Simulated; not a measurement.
# A two-dimensional sheet of GaN of the honeycomb type: a line through a two-coordinate scan, part 2 of 2

Aim: follow the energy of a two-dimensional sheet of GaN of the honeycomb type (2 atoms in the cell) along one coordinate, lattice constant a of the sheet (both vectors scaled alike), with the other held at buckling: height of Ga1 above N2 = 0.143 Å.

DFT PBE, scalar-relativistic, plane waves, PAW.

### Step 7. The run at (3.157 Å, 0.143 Å)

File input.yaml:

```yaml
crystal:
  lattice:
    - [3.157, 0.0, 0.0]
    - [-1.5785, 2.7340421998, 0.0]
    - [0.0, 0.0, 28.0]
  atoms:
    - { symbol: Ga, position: [0.3333333333, 0.6666666667, 0.5025535714] }
    - { symbol: "N", position: [0.6666666667, 0.3333333333, 0.4974464286] }
  periodic: [true, true, false]
basis:
  ecutwfc: 420
kpoints:
  mp_grid: { grid: [12, 12, 1] }
hamiltonian:
  xc: pbe
  pseudopotentials: { kind: paw, paw: { folder: soft_1 } }
scf:
  occupations: { method: gaussian, width: 0.02 }
output:
  forces: true
  stress: true
  eigenvalues: true
```

The run is started by

```bash
dft run input.yaml --threads 1 --pin off --max-ram 3072MiB --backend cpu --events-out ev --progress --plain --runs-dir out
```

What it wrote, cut to the lines that bear on the results:

```text
[...]
SCF converged after 10 iterations
Free energy (F): -4167.145933 eV
[...]
E sigma→0 (E₀):  -4167.145933 eV
Fermi energy:    -4.126705 eV
[...]
--- Forces (eV/Å), atoms counted from 1 ---
  atom   1  Ga    -0.00000000     0.00000000    -0.45159668
  atom   2  N     -0.00000000     0.00000000     0.45187194
[...]
--- 2D stress c σ (N/m, compression-positive) ---
        3.483486       0.000000       0.000000
        0.000000       3.483486       0.000000
        0.000000       0.000000       0.000000
  P = ½ c Tr σ = 3.4835 N/m
--- Band table (eV; the first three rows and the last of 19) ---
  k-point 0: bands = ["-20.7364", "-18.6384", "-18.6384", "-18.3285", "-18.3285", "-17.6882", "-8.0628", "-5.4452", "-5.4452", "-2.9338", "-0.7132 (-0.7165°)", "-0.0520", "0.2364"]
[...]
  ° read free of the cell's end (the report's vacuum.weakly_bound_levels)
```

Wall time 13 s (1 thread of Arm Neoverse N1, shared host); peak memory 0.39 GiB.

This gives gap on the mesh 2.39 eV; ionisation potential 4.89 eV (top face), 5.75 eV (bottom face); electron affinity 2.50 eV (top face), 3.37 eV (bottom face).

### Step 8. The run at (3.219 Å, 0.143 Å)

Changes to input.yaml since step 7:

```diff
@@ -2,4 +2,4 @@
   lattice:
-    - [3.157, 0.0, 0.0]
-    - [-1.5785, 2.7340421998, 0.0]
+    - [3.219, 0.0, 0.0]
+    - [-1.6095, 2.7877357748, 0.0]
     - [0.0, 0.0, 28.0]
```

The run is started by

```bash
dft run input.yaml --threads 1 --pin off --max-ram 3072MiB --backend cpu --events-out ev --progress --plain --runs-dir out
```

What it wrote:

```text
Warning: RAYON_NUM_THREADS=1 ignored (pool sized by the plan → 1); use --threads N
Engine: dft, aarch64-unknown-linux-gnu
[... 4 set-up lines as earlier in the session ...]
  parameter kappa = 0.804
  parameter beta = 0.06672455060314922
  exchange = pbe_x(kappa = kappa, mu = beta*pi^2/3)
  correlation = pbe_c(beta = beta)
Crystal: 2 atoms, lattice volume = 251.264 Å³
Basis set: ecut = 420 eV, 4989 PW (Γ), exchange–correlation on 48×48×384 points (8 copies of the dense FFT grid, shifted against one another)
Bands: 13, of which v1, the nominal top of the filled ones, is band 9 counted from 1 (8 counted from 0)
[... 1 set-up line as earlier in the session ...]
Space group: P3m1 (ITA 156), of the structure as read, at distance tolerance 6.3e-5 Å
k-points: 19 of 144 (time reversal used)
Non-local potential: Ga, projectors of the file, l = 0: 2, l = 1: 2, l = 2: 3, l = 3: 1
Non-local potential: N, projectors of the file, l = 0: 2, l = 1: 2, l = 2: 1
PAW form: soft (Blöchl's): semilocal exchange-correlation on the pseudo side does not see the compensation charge
PAW one-centre angular grid: Ga, 590 points (default); XC on 64 Gauss nodes
PAW one-centre angular grid: N, 110 points (default); XC on 64 Gauss nodes
Initial density: superposition of atomic densities (neutral atoms: chi_scale 0, normalization atom)
Initial wavefunctions: pseudopotential atomic-orbital guess
Functional: x = pbe(κ = 0.804, μ = 0.2195149727645171), c = pbe(β = 0.06672455060314922)
SCF iter   1: F=—  HF=-4169.960222 eV  |F-HF|=—  |Δ(HF+E_count)|=         —  Δρ=5.56e-2  dr2=1.03e1  ethr=3.10e-3  ⟨swp⟩=9.2  Hψ=2065  notcnv=0
preconditioner: auto → none  [insulator: Δε(μ)=4.218 eV  Ē_g=16.856 eV  σ=0.020 eV  W_gap=1.00  n_scr=14 (ndim 8)  ℏωp=9.9 eV  f_vac=0.815  D(μ)=0.00/eV (n_scr^D=0)  ε∞_Penn≈1.3]
SCF iter   2: F=—  HF=-4168.449914 eV  |F-HF|=—  |Δ(HF+E_count)|=    1.51e0  Δρ=4.55e-2  dr2=5.63e0  ethr=3.10e-3  ⟨swp⟩=4.5  Hψ=877  notcnv=0
SCF iter   3: F=—  HF=-4167.218425 eV  |F-HF|=—  |Δ(HF+E_count)|=    1.23e0  Δρ=9.45e-3  dr2=2.32e-1  ethr=3.10e-3  ⟨swp⟩=3.7  Hψ=772  notcnv=0
SCF iter   4: F=—  HF=-4167.180730 eV  |F-HF|=—  |Δ(HF+E_count)|=   3.77e-2  Δρ=4.56e-3  dr2=4.23e-2  ethr=1.29e-3  ⟨swp⟩=4.6  Hψ=881  notcnv=0
SCF iter   5: F=—  HF=-4167.177778 eV  |F-HF|=—  |Δ(HF+E_count)|=   2.95e-3  Δρ=1.12e-3  dr2=9.16e-3  ethr=2.35e-4  ⟨swp⟩=4.4  Hψ=513  notcnv=0
SCF iter   6: F=—  HF=-4167.175553 eV  |F-HF|=—  |Δ(HF+E_count)|=   2.22e-3  Δρ=4.12e-4  dr2=6.20e-4  ethr=5.09e-5  ⟨swp⟩=4.5  Hψ=517  notcnv=0
SCF iter   7: F=—  HF=-4167.175560 eV  |F-HF|=—  |Δ(HF+E_count)|=   6.71e-6  Δρ=2.42e-4  dr2=4.63e-4  ethr=3.44e-6  ⟨swp⟩=3.9  Hψ=642  notcnv=0
SCF iter   8: F=—  HF=-4167.175463 eV  |F-HF|=—  |Δ(HF+E_count)|=   9.73e-5  Δρ=1.02e-4  dr2=8.55e-5  ethr=2.57e-6  ⟨swp⟩=2.1  Hψ=344  notcnv=0
SCF iter   9: F=—  HF=-4167.175452 eV  |F-HF|=—  |Δ(HF+E_count)|=   1.04e-5  Δρ=2.35e-5  dr2=4.54e-6  ethr=4.75e-7  ⟨swp⟩=2.3  Hψ=419  notcnv=0
SCF iter  10: F=-4167.175452 eV  HF=-4167.175452 eV  |F-HF|=2.22e-8  |Δ(HF+E_count)|=   6.44e-7  Δρ=3.82e-6  dr2=3.41e-8  ethr=5.56e-10  ⟨swp⟩=9.5  Hψ=2253  notcnv=0
SCF 1 converged in 10 iterations: F = -4167.175452 eV  dr2 = 3.41e-8
SCF converged after 10 iterations
Free energy (F): -4167.175452 eV
Harris-Foulkes:  -4167.175452 eV  (|F-HF|=2.22e-8)
Internal energy: -4167.175452 eV  (E = F + TS)
E sigma→0 (E₀):  -4167.175452 eV
Fermi energy:    -4.297566 eV
--- Per-component energies (eV) ---
  E_band       = -269.758869
  E_kinetic    = 237.767739
  E_local      = -22620.809827  (includes V_loc(G=0)·N_el)
  E_nonlocal   = -56.010215
  E_hartree    = 11365.121820
  E_xc         = -121.073969
  E_vxc        = -129.046781  (∫ρ·V_xc dr)
  E_paw        = -2122.180541  (= ΣΔE_a)
  E_vpaw       = -431.893000  (= ΣTr[D̂ρ^β])
  E_aug_tail   = 0.000671  (compensation charges beyond the density's cutoff)
  E_ewald      = 9150.008871
  E_smearing   = -0.000000  (= −TS)
  E_closure    = 0.000000  (closes the sum)
  Σ components = -4167.175452   (vs F -4167.175452, Δ=0.00e0)
--- Forces (eV/Å), atoms counted from 1 ---
  atom   1  Ga    -0.00000000     0.00000000    -0.50858139
  atom   2  N      0.00000000     0.00000000     0.50885335
  max |Σ_I F_I| component: 2.72e-4 eV/Å
--- 2D stress c σ (N/m, compression-positive) ---
       -0.555472       0.000000       0.000000
        0.000000      -0.555472       0.000000
        0.000000       0.000000       0.000000
  P = ½ c Tr σ = -0.5555 N/m
--- Band table (eV; the first three rows and the last of 19) ---
  k-point 0: bands = ["-20.5256", "-18.7203", "-18.7203", "-18.4892", "-18.4892", "-17.8154", "-7.9077", "-5.6135", "-5.6135", "-3.2546", "-0.7738 (-0.7756°)", "-0.0568", "0.1711"]
  k-point 1: bands = ["-20.4754", "-18.7239", "-18.7023", "-18.4971", "-18.4900", "-17.7765", "-7.8034", "-6.2317", "-5.7512", "-2.8148", "-0.6247 (-0.6265°)", "0.0565", "0.3241"]
  k-point 2: bands = ["-20.3432", "-18.7274", "-18.6529", "-18.5183", "-18.4915", "-17.6543", "-7.6224", "-7.3264", "-6.1068", "-2.0857", "-0.2327 (-0.2340°)", "0.3805", "0.7575"]
  k-point 18: bands = ["-19.8561", "-18.6914", "-18.5846", "-18.5530", "-18.4261", "-16.2727", "-10.8327", "-9.4893", "-5.3406", "-0.5198", "2.2812", "3.0533", "4.4654"]
  ° read free of the cell's end (the report's vacuum.weakly_bound_levels)
```

Wall time 14 s (1 thread of Arm Neoverse N1, shared host); peak memory 0.39 GiB.

Read from this run: gap on the mesh 2.09 eV; ionisation potential 4.93 eV (top face), 5.75 eV (bottom face); electron affinity 2.84 eV (top face), 3.67 eV (bottom face).

### Step 9. The run at (3.343 Å, 0.143 Å)

Changes to input.yaml since step 8:

```diff
@@ -2,4 +2,4 @@
   lattice:
-    - [3.219, 0.0, 0.0]
-    - [-1.6095, 2.7877357748, 0.0]
+    - [3.343, 0.0, 0.0]
+    - [-1.6715, 2.8951229249, 0.0]
     - [0.0, 0.0, 28.0]
```

The run is started by

```bash
dft run input.yaml --threads 1 --pin off --max-ram 3072MiB --backend cpu --events-out ev --progress --plain --runs-dir out
```

What it wrote, cut to the lines that bear on the results:

```text
[...]
SCF converged after 10 iterations
Free energy (F): -4167.014932 eV
[...]
E sigma→0 (E₀):  -4167.014932 eV
Fermi energy:    -4.666168 eV
[...]
--- Forces (eV/Å), atoms counted from 1 ---
  atom   1  Ga    -0.00000000    -0.00000000    -0.54787146
  atom   2  N      0.00000000    -0.00000000     0.54788264
[...]
--- 2D stress c σ (N/m, compression-positive) ---
       -6.238613      -0.000000      -0.000000
       -0.000000      -6.238613      -0.000000
        0.000000       0.000000       0.000000
  P = ½ c Tr σ = -6.2386 N/m
--- Band table (eV; the first three rows and the last of 19) ---
  k-point 0: bands = ["-20.1906", "-18.9143", "-18.9143", "-18.8012", "-18.8012", "-18.0193", "-7.6254", "-5.8776", "-5.8776", "-3.9658", "-0.8752 (-0.8759°)", "-0.0900", "0.0854"]
[...]
  ° read free of the cell's end (the report's vacuum.weakly_bound_levels)
```

Wall time 14 s (1 thread of Arm Neoverse N1, shared host); peak memory 0.4 GiB.

From the log: gap on the mesh 1.40 eV; ionisation potential 5.00 eV (top face), 5.74 eV (bottom face); electron affinity 3.60 eV (top face), 4.33 eV (bottom face).

### Step 10. Point (3.405 Å, 0.143 Å)

Changes to input.yaml since step 9:

```diff
@@ -2,4 +2,4 @@
   lattice:
-    - [3.343, 0.0, 0.0]
-    - [-1.6715, 2.8951229249, 0.0]
+    - [3.405, 0.0, 0.0]
+    - [-1.7025, 2.9488164999, 0.0]
     - [0.0, 0.0, 28.0]
```

The run is started by

```bash
dft run input.yaml --threads 1 --pin off --max-ram 3072MiB --backend cpu --events-out ev --progress --plain --runs-dir out
```

What it wrote, cut to the lines that bear on the results:

```text
Warning: RAYON_NUM_THREADS=1 ignored (pool sized by the plan → 1); use --threads N
[...]
[... 4 set-up lines as earlier in the session ...]
[...]
Crystal: 2 atoms, lattice volume = 281.140 Å³
Basis set: ecut = 420 eV, 5493 PW (Γ), exchange–correlation on 48×48×384 points (8 copies of the dense FFT grid, shifted against one another)
Bands: 13, of which v1, the nominal top of the filled ones, is band 9 counted from 1 (8 counted from 0)
[... 1 set-up line as earlier in the session ...]
Space group: P3m1 (ITA 156), of the structure as read, at distance tolerance 6.6e-5 Å
k-points: 19 of 144 (time reversal used)
[...]
SCF iter   1: F=—  HF=-4169.322578 eV  |F-HF|=—  |Δ(HF+E_count)|=         —  Δρ=5.02e-2  dr2=9.83e0  ethr=3.10e-3  ⟨swp⟩=8.4  Hψ=1938  notcnv=0
[...]
SCF iter   9: F=-4166.851255 eV  HF=-4166.851255 eV  |F-HF|=1.23e-8  |Δ(HF+E_count)|=   2.41e-7  Δρ=2.99e-6  dr2=3.51e-8  ethr=5.56e-10  ⟨swp⟩=13.1  Hψ=1963  notcnv=0
[...]
SCF converged after 9 iterations
Free energy (F): -4166.851255 eV
[...]
E sigma→0 (E₀):  -4166.851255 eV
Fermi energy:    -4.853521 eV
[...]
--- Forces (eV/Å), atoms counted from 1 ---
  atom   1  Ga    -0.00000000     0.00000000    -0.53928937
  atom   2  N     -0.00000000     0.00000000     0.53923298
[...]
--- 2D stress c σ (N/m, compression-positive) ---
       -8.142186       0.000000       0.000000
        0.000000      -8.142186       0.000000
        0.000000       0.000000       0.000000
  P = ½ c Tr σ = -8.1422 N/m
--- Band table (eV; the first three rows and the last of 19) ---
  k-point 0: bands = ["-20.0709", "-19.0199", "-19.0199", "-18.9484", "-18.9484", "-18.0864", "-7.4977", "-5.9796", "-5.9796", "-4.3336", "-0.9180 (-0.9184°)", "-0.1212", "0.0723"]
[...]
  ° read free of the cell's end (the report's vacuum.weakly_bound_levels)
```

It took 14 s on 1 thread of Arm Neoverse N1, shared host; peak memory 0.41 GiB.

This gives gap on the mesh 1.04 eV; ionisation potential 5.03 eV (top face), 5.72 eV (bottom face); electron affinity 3.99 eV (top face), 4.68 eV (bottom face).

### Step 11. Results

This closing draws on all 2 parts.

```
lattice constant a of the sheet (both vectors scaled alike) (Å)  step  energy (meV/atom)  slope (meV/atom per Å)  band gap on the k-mesh (eV)
                                                          2.971     3                382                   −3623                         2.52
                                                          3.033     4                195                   −2429                         2.60
                                                          3.095     5                 77                   −1429                         2.60
                                                          3.157     7                 15                    −594                         2.39
                                                          3.219     8                  0                      97                         2.09
                                                          3.281     –                 24                     665                         1.75
                                                          3.343     9                 80                    1127                         1.40
                                                          3.405    10                162                    1499                         1.04
```

Energies count from the lowest point of the line. Rows without a step come from runs not printed here or follow by symmetry. Slopes come from the forces (and the stress, where the cell changes), not from differences of energies.

```csv
run,outcome
"step 6, run with basis.precision f64, eigensolver.kind davidson, ecutwfc left out (against step 5)",0.0 meV/atom
```

The lowest point of the line is at 3.219 Å. Energies and slopes round the minimum, fitted together, put the minimum at 3.2097 Å, with a curvature of about 10000 meV/atom per Å². The highest point computed, at 2.971 Å, lies 382 meV/atom above the lowest. This is one cut through a surface in two coordinates; the map's lowest point lies off it. The gap on the mesh closes on part of the grid.

The gaps are Kohn-Sham values of a semilocal functional, not quasiparticle or optical gaps. Such gaps usually fall short of the measured ones.
